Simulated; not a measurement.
**C3H6O2Si: molecular dynamics**

Purpose: to follow the molecule's vibrations and see whether its bonds hold. The start is relaxed first. Runs: 150 steps of 0.25 fs at constant energy, with velocities drawn for 500 K; 150 steps of 0.5 fs under a Nosé-Hoover thermostat at 1500 K. SMILES of the start: C[SiH2]OC1=CO1.

All numbers below are computed with an electronic-structure code (UKS B3LYP/STO-3G).

### 1 The structure to begin with

Bond lengths: C1–Si2 1.886 Å, Si2–O3 1.683 Å, O3–C4 1.276 Å, C4–C5 1.380 Å, C4–O6 1.437 Å, C5–O6 1.329 Å, C1–H7 1.055 Å, C1–H8 1.106 Å, C1–H9 1.038 Å, Si2–H10 1.473 Å, Si2–H11 1.493 Å, C5–H12 1.109 Å. Angles (14 of 20 angles, heavy atoms first): C1–Si2–O3 114.2°, Si2–O3–C4 114.5°, O3–C4–C5 122.7°, O3–C4–O6 121.4°, C5–C4–O6 56.2°, C4–C5–O6 64.1°, C4–O6–C5 59.7°, C1–Si2–H10 111.2°, C1–Si2–H11 107.7°, O3–Si2–H10 108.5°, O3–Si2–H11 108.4°, Si2–C1–H7 110.4°, Si2–C1–H8 106.7°, Si2–C1–H9 108.9°.

Structure file:

```xyz
12

C     1.2907   -1.3542   -0.7878
Si    1.0759    0.3353    0.0235
O    -0.3603    0.5111    0.8834
C    -1.4039    0.6051    0.1551
C    -2.5584    1.2281    0.5845
O    -2.6146   -0.0956    0.4856
H     1.2359   -2.1192   -0.0629
H     0.4730   -1.4581   -1.5256
H     2.1944   -1.3692   -1.2981
H     1.1594    1.4177   -0.9715
H     2.2168    0.5342    0.9665
H    -2.6319    1.7097    1.5813
```

### 2 Preparing the start

Contents of input.yaml:

```yaml
crystal:
  periodic: [false, false, false]
  atoms:
    - { symbol: C, position_ang: [1.2907, -1.3542, -0.7878] }
    - { symbol: Si, position_ang: [1.0759, 0.3353, 0.0235] }
    - { symbol: O, position_ang: [-0.3603, 0.5111, 0.8834] }
    - { symbol: C, position_ang: [-1.4039, 0.6051, 0.1551] }
    - { symbol: C, position_ang: [-2.5584, 1.2281, 0.5845] }
    - { symbol: O, position_ang: [-2.6146, -0.0956, 0.4856] }
    - { symbol: H, position_ang: [1.2359, -2.1192, -0.0629] }
    - { symbol: H, position_ang: [0.473, -1.4581, -1.5256] }
    - { symbol: H, position_ang: [2.1944, -1.3692, -1.2981] }
    - { symbol: H, position_ang: [1.1594, 1.4177, -0.9715] }
    - { symbol: H, position_ang: [2.2168, 0.5342, 0.9665] }
    - { symbol: H, position_ang: [-2.6319, 1.7097, 1.5813] }
magnetization:
  spin_polarized: true
basis:
  gaussian: { orbitals: STO-3G }
hamiltonian:
  xc: b3lyp
relax:
  f_tol: 0.02
  max_steps: 40
output:
  orbitals: {}
```

Command:

```bash
> dft run input.yaml --threads 1 --pin off --max-ram 2048MiB --backend cpu --events-out ev --progress --plain --runs-dir out
```

What it wrote, shortened:

```text
Warning: RAYON_NUM_THREADS=1 ignored (pool sized by the plan → 1); use --threads N
[...]
Functional definition: B3LYP
[...]
593 factors; integrals over basis functions are off by at most 1.2e-5 eV
[...]
mean field -14988.60769959 eV, -550.8211733168 hartree, gradient 2.2e-5 eV, S^2 0.921083; 4 other end points of the search recorded, 0 dependent functions left out
[...]
reference -14988.60789948 eV, -550.8211806626 hartree; 27, 27 occupied and 13, 13 virtual orbitals, 593 factors
relax step   1: F+E_penalty+E_count = -14988.60769959 eV  Δ(F+E_penalty+E_count) = +0.000e0 eV  max|allowed force component| = 8.308e0 eV/Å  Δτ_max = 0.0000 Å  (105 SCF iters, accepted)
[...]
relax step   5: F+E_penalty+E_count = -14990.14466369 eV  Δ(F+E_penalty+E_count) = -4.849e-2 eV  max|allowed force component| = 7.833e-1 eV/Å  Δτ_max = 0.1407 Å  (33 SCF iters, accepted)
[...]
relax step   9: F+E_penalty+E_count = -14990.21833058 eV  Δ(F+E_penalty+E_count) = -8.530e-3 eV  max|allowed force component| = 1.990e-1 eV/Å  Δτ_max = 0.0679 Å  (34 SCF iters, accepted)
[...]
relax step  13: F+E_penalty+E_count = -14990.30208941 eV  Δ(F+E_penalty+E_count) = -3.240e-2 eV  max|allowed force component| = 7.442e-1 eV/Å  Δτ_max = 0.0974 Å  (139 SCF iters, accepted)
[...]
relax step  17: F+E_penalty+E_count = -14990.51946605 eV  Δ(F+E_penalty+E_count) = -8.946e-2 eV  max|allowed force component| = 4.490e-1 eV/Å  Δτ_max = 0.1097 Å  (36 SCF iters, accepted)
relax step  18: F+E_penalty+E_count = -14990.53207428 eV  Δ(F+E_penalty+E_count) = -1.261e-2 eV  max|allowed force component| = 6.415e-1 eV/Å  Δτ_max = 0.0971 Å  (31 SCF iters, accepted)
relax step  19: F+E_penalty+E_count = -14990.54110642 eV  Δ(F+E_penalty+E_count) = -9.032e-3 eV  max|allowed force component| = 4.784e-1 eV/Å  Δτ_max = 0.0383 Å  (33 SCF iters, accepted)
```

### 3 More of the same log: start relaxed

The log, continued, shortened:

```text
relax step  20: F+E_penalty+E_count = -14990.37318409 eV  Δ(F+E_penalty+E_count) = +1.679e-1 eV  max|allowed force component| = 2.861e0 eV/Å  Δτ_max = 0.0697 Å  (33 SCF iters, rejected (line search))
[...]
relax step  22: F+E_penalty+E_count = -14990.55371784 eV  Δ(F+E_penalty+E_count) = -5.691e-3 eV  max|allowed force component| = 1.092e-1 eV/Å  Δτ_max = 0.0976 Å  (30 SCF iters, accepted)
[...]
relax step  24: F+E_penalty+E_count = -14990.56212549 eV  Δ(F+E_penalty+E_count) = -3.872e-3 eV  max|allowed force component| = 1.435e-1 eV/Å  Δτ_max = 0.0665 Å  (31 SCF iters, accepted)
[...]
relax step  26: F+E_penalty+E_count = -14990.56587779 eV  Δ(F+E_penalty+E_count) = -1.623e-3 eV  max|allowed force component| = 7.883e-2 eV/Å  Δτ_max = 0.0700 Å  (30 SCF iters, accepted)
[...]
Atom 2 at     0.112412     0.889494     1.152225 Å, force     0.000652    -0.000639    -0.006724 eV/Å
Atom 3 at    -1.170191     0.784121     0.706981 Å, force     0.002180     0.002797     0.016512 eV/Å
Atom 4 at    -2.464402     0.884024     0.832227 Å, force     0.002483    -0.001386    -0.001046 eV/Å
Atom 5 at    -1.897852     0.332643    -0.543093 Å, force     0.000188    -0.003966    -0.013002 eV/Å
Atom 6 at     1.122355    -2.041993     0.200785 Å, force    -0.000588    -0.000298    -0.001333 eV/Å
Atom 7 at    -0.002973    -1.434994    -1.033500 Å, force     0.000035     0.000992     0.000636 eV/Å
Atom 8 at     1.727696    -1.594807    -1.407343 Å, force    -0.000572    -0.001105     0.001316 eV/Å
Atom 9 at     1.228825     1.366759    -1.151847 Å, force     0.001262     0.000689     0.000293 eV/Å
Atom 10 at     2.546990     0.584181     0.663042 Å, force    -0.000545    -0.000436     0.000584 eV/Å
Atom 11 at    -3.433785     1.069559     1.284950 Å, force    -0.001707     0.001798     0.002824 eV/Å
Dipole moment:     0.419753    -0.067401    -0.001751 e Å
```

Run time: 1.9 min. Hardware: 1 thread of Intel Xeon Platinum 8488C (Sapphire Rapids), shared host; peak memory 0.18 GiB.

Step by step, one in 2:

```csv
step,energy from step 1 (eV),largest force component (eV/Å)
1,0.0000,8.3080
3,-1.4674,0.6792
5,-1.5370,0.7833
7,-1.5879,0.4798
9,-1.6106,0.1990
11x,-1.6000,1.7353
13,-1.6944,0.7442
15,-1.7516,0.7256
17,-1.9118,0.4490
19,-1.9334,0.4784
21,-1.9403,0.2272
23,-1.9506,0.3480
25,-1.9566,0.0597
27,-1.9586,0.1543
29,-1.9593,0.0361
30,-1.9594,0.0165
```

Step 1 is the start. 3 steps were tried and not accepted (11, 14, 20; marked x where the table lists them).

After: Bond lengths: C1–Si2 1.871 Å, Si2–O3 1.749 Å, O3–C4 1.362 Å, C4–C5 1.304 Å, C4–O6 1.515 Å, C5–O6 1.586 Å, C1–H7 1.097 Å, C1–H8 1.098 Å, C1–H9 1.098 Å, Si2–H10 1.448 Å, Si2–H11 1.445 Å, C5–H12 1.086 Å. Angles (14 of 20 angles, heavy atoms first): C1–Si2–O3 110.6°, Si2–O3–C4 113.2°, O3–C4–C5 153.8°, O3–C4–O6 138.2°, C5–C4–O6 68.0°, C4–C5–O6 62.3°, C4–O6–C5 49.7°, C1–Si2–H10 111.4°, C1–Si2–H11 112.6°, O3–Si2–H10 108.7°, O3–Si2–H11 102.7°, Si2–C1–H7 111.5°, Si2–C1–H8 110.5°, Si2–C1–H9 110.4°.

### 4 Run 1

150 steps of 0.25 fs at constant energy, with velocities drawn for 500 K, from the relaxed start. H is given a mass of 10 u.

Contents of input.yaml:

```yaml
crystal:
  periodic: [false, false, false]
  atoms:
    - { symbol: C, position_ang: [1.009175, -1.325811, -0.622306] }
    - { symbol: Si, position_ang: [1.298752, 0.431725, -0.04812] }
    - { symbol: O, position_ang: [0.112412, 0.889494, 1.152225] }
    - { symbol: C, position_ang: [-1.170191, 0.784121, 0.706981] }
    - { symbol: C, position_ang: [-2.464402, 0.884024, 0.832227] }
    - { symbol: O, position_ang: [-1.897852, 0.332643, -0.543093] }
    - { symbol: H, position_ang: [1.122355, -2.041993, 0.200785] }
    - { symbol: H, position_ang: [-0.002973, -1.434994, -1.0335] }
    - { symbol: H, position_ang: [1.727696, -1.594807, -1.407343] }
    - { symbol: H, position_ang: [1.228825, 1.366759, -1.151847] }
    - { symbol: H, position_ang: [2.54699, 0.584181, 0.663042] }
    - { symbol: H, position_ang: [-3.433785, 1.069559, 1.28495] }
magnetization:
  spin_polarized: true
basis:
  gaussian: { orbitals: STO-3G }
hamiltonian:
  xc: b3lyp
md:
  timestep: 0.25
  n_steps: 150
  ensemble: nve
  temperature: 500.0
  initial_velocities: maxwell_boltzmann
  seed: 430705
  masses: [{ species: H, mass: 10.0 }]
```

Command:

```bash
> dft run input.yaml --threads 1 --pin off --max-ram 2048MiB --backend cpu --events-out ev --progress --plain --runs-dir out
```

What it wrote, shortened:

```text
Warning: RAYON_NUM_THREADS=1 ignored (pool sized by the plan → 1); use --threads N
[...]
[... 1 set-up line as earlier in the session ...]
[...]
586 factors; integrals over basis functions are off by at most 9.8e-6 eV
[...]
mean field -14990.56709565 eV, -550.8931797940 hartree, gradient 2.6e-5 eV, S^2 0.000000; 0 other end points of the search recorded, 0 dependent functions left out
[...]
reference -14990.56730039 eV, -550.8931873177 hartree; 27, 27 occupied and 13, 13 virtual orbitals, 586 factors
md step     0: t =     0.00 fs  T =   500.0 K  F+E_penalty+E_count = -14990.56709565 eV  E_kin = 0.646300 eV  conserved = -14989.92079566 eV  (29 SCF iters)
[...]
md step    18: t =     4.50 fs  T =   328.4 K  F+E_penalty+E_count = -14990.34507648 eV  E_kin = 0.424460 eV  conserved = -14989.92061609 eV  (27 SCF iters)
[...]
md step    36: t =     9.00 fs  T =   242.8 K  F+E_penalty+E_count = -14990.23450068 eV  E_kin = 0.313835 eV  conserved = -14989.92066552 eV  (27 SCF iters)
[...]
md step    54: t =    13.50 fs  T =   177.7 K  F+E_penalty+E_count = -14990.15033464 eV  E_kin = 0.229663 eV  conserved = -14989.92067184 eV  (26 SCF iters)
[...]
md step    72: t =    18.00 fs  T =   166.2 K  F+E_penalty+E_count = -14990.13540889 eV  E_kin = 0.214799 eV  conserved = -14989.92061033 eV  (27 SCF iters)
md step    73: t =    18.25 fs  T =   175.7 K  F+E_penalty+E_count = -14990.14769638 eV  E_kin = 0.227072 eV  conserved = -14989.92062437 eV  (27 SCF iters)
md step    74: t =    18.50 fs  T =   185.7 K  F+E_penalty+E_count = -14990.16073179 eV  E_kin = 0.240093 eV  conserved = -14989.92063926 eV  (27 SCF iters)
```

### 5 The log goes on: dynamics from the start

Output, continued, shortened:

```text
md step    75: t =    18.75 fs  T =   196.2 K  F+E_penalty+E_count = -14990.17427712 eV  E_kin = 0.253623 eV  conserved = -14989.92065457 eV  (27 SCF iters)
[...]
md step    94: t =    23.50 fs  T =   287.8 K  F+E_penalty+E_count = -14990.29265825 eV  E_kin = 0.371957 eV  conserved = -14989.92070100 eV  (28 SCF iters)
[...]
md step   113: t =    28.25 fs  T =   263.9 K  F+E_penalty+E_count = -14990.26169287 eV  E_kin = 0.341055 eV  conserved = -14989.92063768 eV  (28 SCF iters)
[...]
md step   132: t =    33.00 fs  T =   294.1 K  F+E_penalty+E_count = -14990.30085558 eV  E_kin = 0.380148 eV  conserved = -14989.92070796 eV  (27 SCF iters)
[...]
md step   149: t =    37.25 fs  T =   205.9 K  F+E_penalty+E_count = -14990.18677825 eV  E_kin = 0.266163 eV  conserved = -14989.92061545 eV  (27 SCF iters)
[...]
Atom 2 at     0.081158     0.883632     1.206312 Å, force    -0.126906    -0.355991    -1.006646 eV/Å
Atom 3 at    -1.192188     0.887111     0.672243 Å, force     0.294607    -0.357905    -0.494680 eV/Å
Atom 4 at    -2.504961     1.070688     0.707851 Å, force     0.503174     0.204818     0.718166 eV/Å
Atom 5 at    -1.908031     0.361494    -0.565621 Å, force     0.616082     0.030248     0.335168 eV/Å
Atom 6 at     1.071519    -2.081545     0.191297 Å, force     0.873477    -0.076464    -0.025932 eV/Å
Atom 7 at    -0.050001    -1.457286    -0.967388 Å, force     2.421151     0.242507    -0.345810 eV/Å
Atom 8 at     1.810494    -1.563329    -1.396219 Å, force     0.100332    -0.618170    -0.667598 eV/Å
Atom 9 at     1.133421     1.346416    -1.116045 Å, force     0.056113     0.005495    -0.104781 eV/Å
Atom 10 at     2.631722     0.598097     0.589090 Å, force    -0.938679    -0.074216    -0.161016 eV/Å
Atom 11 at    -3.335529     0.845930     1.375531 Å, force    -0.444298     0.001629    -0.104804 eV/Å
Dipole moment:     0.523947    -0.201849     0.045704 e Å
```

It took 7.3 min on 1 thread of Intel Xeon Platinum 8488C (Sapphire Rapids), shared host; peak memory 0.17 GiB.

### 6 The trajectory

One step in 11; energies are changes from step 0:

```csv
time (fs),T (K),potential energy change (meV/atom),total energy change (meV/atom)
0.0,500,0.0,0.00
2.8,418,8.9,0.01
5.5,288,22.9,0.02
8.2,243,27.6,0.01
11.0,235,28.6,0.01
13.8,170,35.5,0.01
16.5,130,39.9,0.02
19.2,218,30.4,0.01
22.0,294,22.2,0.00
24.8,270,24.8,0.01
27.5,257,26.2,0.01
30.2,291,22.5,0.01
33.0,294,22.2,0.01
35.8,238,28.3,0.01
37.5,202,32.1,0.02
```

time (fs), T (K) and a bar:
```
      0.0        500 ##############################
      1.8        463 ###########################
      3.2        392 #####################
      5.0        306 ##############
      6.5        261 ###########
      8.2        243 #########
      9.8        242 #########
     11.5        228 ########
     13.0        192 #####
     14.8        143 #
     16.2        128 
     18.0        166 ###
     19.5        228 ########
     21.2        284 #############
     22.8        294 #############
     24.5        274 ############
     26.0        256 ##########
     27.8        259 ###########
     29.2        278 ############
     31.0        298 ##############
     32.5        299 ##############
     34.2        273 ############
     35.8        238 #########
     37.5        202 ######
```

### 7 Positions and forces

Extended XYZ, with forces in eV/Å:

```xyz
12
time_fs=4.8 T=317 dE=0.2367
C     0.979   -1.289   -0.581    3.207   -2.315   -1.191
Si    1.280    0.425   -0.038    0.919    0.721    0.436
O     0.090    0.869    1.146    0.604    0.318    0.379
C    -1.171    0.834    0.672   -0.300   -0.344    0.093
C    -2.459    0.900    0.839   -0.153   -0.010   -0.439
O    -1.884    0.328   -0.550   -0.209    0.168    0.193
H     1.155   -2.064    0.199   -0.604    0.622   -0.182
H     0.049   -1.417   -1.060   -2.085   -0.233   -0.246
H     1.702   -1.617   -1.409   -0.668    0.931    1.230
H     1.231    1.354   -1.129   -0.136    0.211   -0.325
H     2.572    0.585    0.625   -0.464   -0.090    0.001
H    -3.425    1.042    1.306   -0.110    0.023    0.051
12
time_fs=9.5 T=243 dE=0.3329
C     0.999   -1.290   -0.560    1.123   -2.120   -1.812
Si    1.268    0.424   -0.024    1.509    0.638    0.275
O     0.075    0.853    1.145    0.553    0.512    0.543
C    -1.175    0.878    0.640    0.150   -0.570    0.435
C    -2.457    0.917    0.837   -0.548    0.065   -0.588
O    -1.872    0.326   -0.555   -0.425    0.208    0.119
H     1.176   -2.074    0.194   -0.708    0.382    0.172
H     0.062   -1.404   -1.090   -1.191   -0.182    0.645
H     1.666   -1.622   -1.388    0.438    0.798    0.521
H     1.230    1.345   -1.112   -0.241    0.311   -0.499
H     2.588    0.585    0.587   -0.595   -0.050    0.180
H    -3.417    1.014    1.328   -0.064    0.008    0.008
12
time_fs=14.0 T=163 dE=0.4359
C     1.034   -1.323   -0.568   -2.600    0.502   -0.371
Si    1.267    0.427   -0.010    1.370   -0.223   -0.501
O     0.068    0.843    1.150    0.291    0.577    0.498
C    -1.178    0.911    0.617    0.191   -0.681    0.843
C    -2.463    0.933    0.827   -0.281    0.145   -0.641
O    -1.867    0.327   -0.558   -0.549    0.170   -0.027
H     1.182   -2.077    0.192   -0.526   -0.319    0.619
H     0.050   -1.395   -1.106    0.219   -0.244    1.410
H     1.641   -1.611   -1.360    2.498   -0.222   -1.839
H     1.224    1.343   -1.106   -0.284    0.251   -0.425
H     2.591    0.583    0.555   -0.303    0.062    0.487
H    -3.412    0.988    1.349   -0.026   -0.018   -0.052
12
time_fs=18.8 T=196 dE=0.3928
C     1.032   -1.351   -0.583   -2.286    1.539    0.519
Si    1.275    0.428    0.002    0.446   -0.730   -1.268
O     0.065    0.841    1.162    0.198    0.557    0.312
C    -1.178    0.933    0.607   -0.122   -0.754    0.986
C    -2.474    0.953    0.804    0.141    0.221   -0.505
O    -1.868    0.329   -0.561   -0.522    0.150   -0.054
H     1.177   -2.085    0.203   -0.493   -0.322    0.335
H     0.040   -1.391   -1.094    0.182   -0.429    1.099
H     1.665   -1.603   -1.366    2.318   -0.381   -1.854
H     1.212    1.346   -1.108   -0.245    0.068   -0.158
H     2.589    0.583    0.532    0.252    0.128    0.789
H    -3.407    0.960    1.370    0.132   -0.047   -0.201
12
time_fs=23.5 T=288 dE=0.2744
C     0.995   -1.355   -0.591    2.302    0.323   -0.200
Si    1.287    0.425    0.004   -0.601   -0.511   -1.402
O     0.064    0.846    1.178    0.244    0.452    0.006
C    -1.180    0.941    0.614   -0.053   -0.801    0.693
C    -2.483    0.977    0.773   -0.049    0.242   -0.002
O    -1.876    0.334   -0.565   -0.324    0.167    0.039
H     1.161   -2.099    0.219   -0.605    0.351   -0.486
H     0.032   -1.396   -1.060   -1.186   -0.506    0.013
H     1.733   -1.602   -1.406   -0.535    0.335    0.835
H     1.196    1.351   -1.114   -0.147   -0.117    0.101
H     2.592    0.585    0.525    0.551    0.096    0.865
H    -3.398    0.931    1.386    0.404   -0.031   -0.463
12
time_fs=28.0 T=261 dE=0.3091
C     0.992   -1.352   -0.601    3.036   -0.484   -0.444
Si    1.295    0.417   -0.004   -0.781   -0.041   -0.885
O     0.066    0.857    1.193    0.296    0.228   -0.350
C    -1.183    0.936    0.632   -0.059   -0.776    0.196
C    -2.493    1.004    0.744   -0.028    0.202    0.449
O    -1.888    0.341   -0.569   -0.016    0.189    0.205
H     1.134   -2.106    0.226   -0.358    0.726   -0.892
H     0.003   -1.411   -1.026   -0.769   -0.365   -0.305
H     1.791   -1.595   -1.432   -1.882    0.465    1.766
H     1.176    1.353   -1.117   -0.060   -0.191    0.185
H     2.605    0.589    0.535    0.241    0.029    0.643
H    -3.382    0.903    1.393    0.380    0.018   -0.567
12
time_fs=32.8 T=297 dE=0.2629
C     1.034   -1.356   -0.619   -0.641   -0.346   -0.278
Si    1.298    0.410   -0.019   -0.212    0.319    0.016
O     0.073    0.871    1.205    0.186   -0.081   -0.737
C    -1.187    0.917    0.654   -0.122   -0.625   -0.270
C    -2.502    1.036    0.720    0.418    0.174    0.645
O    -1.900    0.350   -0.569    0.336    0.155    0.347
H     1.100   -2.099    0.216    0.324    0.505   -0.667
H    -0.039   -1.434   -0.996    1.582   -0.006   -0.035
H     1.815   -1.579   -1.425   -1.400    0.033    1.053
H     1.155    1.351   -1.117   -0.001   -0.132    0.083
H     2.623    0.594    0.560   -0.443   -0.025    0.221
H    -3.359    0.874    1.388   -0.027    0.030   -0.380
12
time_fs=37.5 T=202 dE=0.3850
C     1.067   -1.365   -0.640   -3.602    0.664    1.131
Si    1.299    0.404   -0.033    0.246    0.334    0.727
O     0.081    0.884    1.206   -0.127   -0.356   -1.007
C    -1.192    0.887    0.672    0.295   -0.358   -0.495
C    -2.505    1.071    0.708    0.503    0.205    0.718
O    -1.908    0.361   -0.566    0.616    0.030    0.335
H     1.071   -2.082    0.191    0.874   -0.076   -0.026
H    -0.050   -1.457   -0.967    2.421    0.242   -0.346
H     1.810   -1.563   -1.396    0.100   -0.618   -0.668
H     1.133    1.346   -1.116    0.056    0.005   -0.105
H     2.632    0.598    0.589   -0.939   -0.074   -0.161
H    -3.336    0.846    1.375   -0.444    0.002   -0.105
```

Reading of run 1. The temperature starts at 500 K and averages 267 K in the second half, where it ranges from 196 to 301 K. About half is expected from a start at a minimum: kinetic energy passes into potential energy until both shares match. The total energy strays from its start by at most 0.02 meV/atom, under 0.1 % of the mean kinetic energy, which is good for a step of 0.25 fs. No bond forms or breaks.

(Continued in part 2 of 2.)
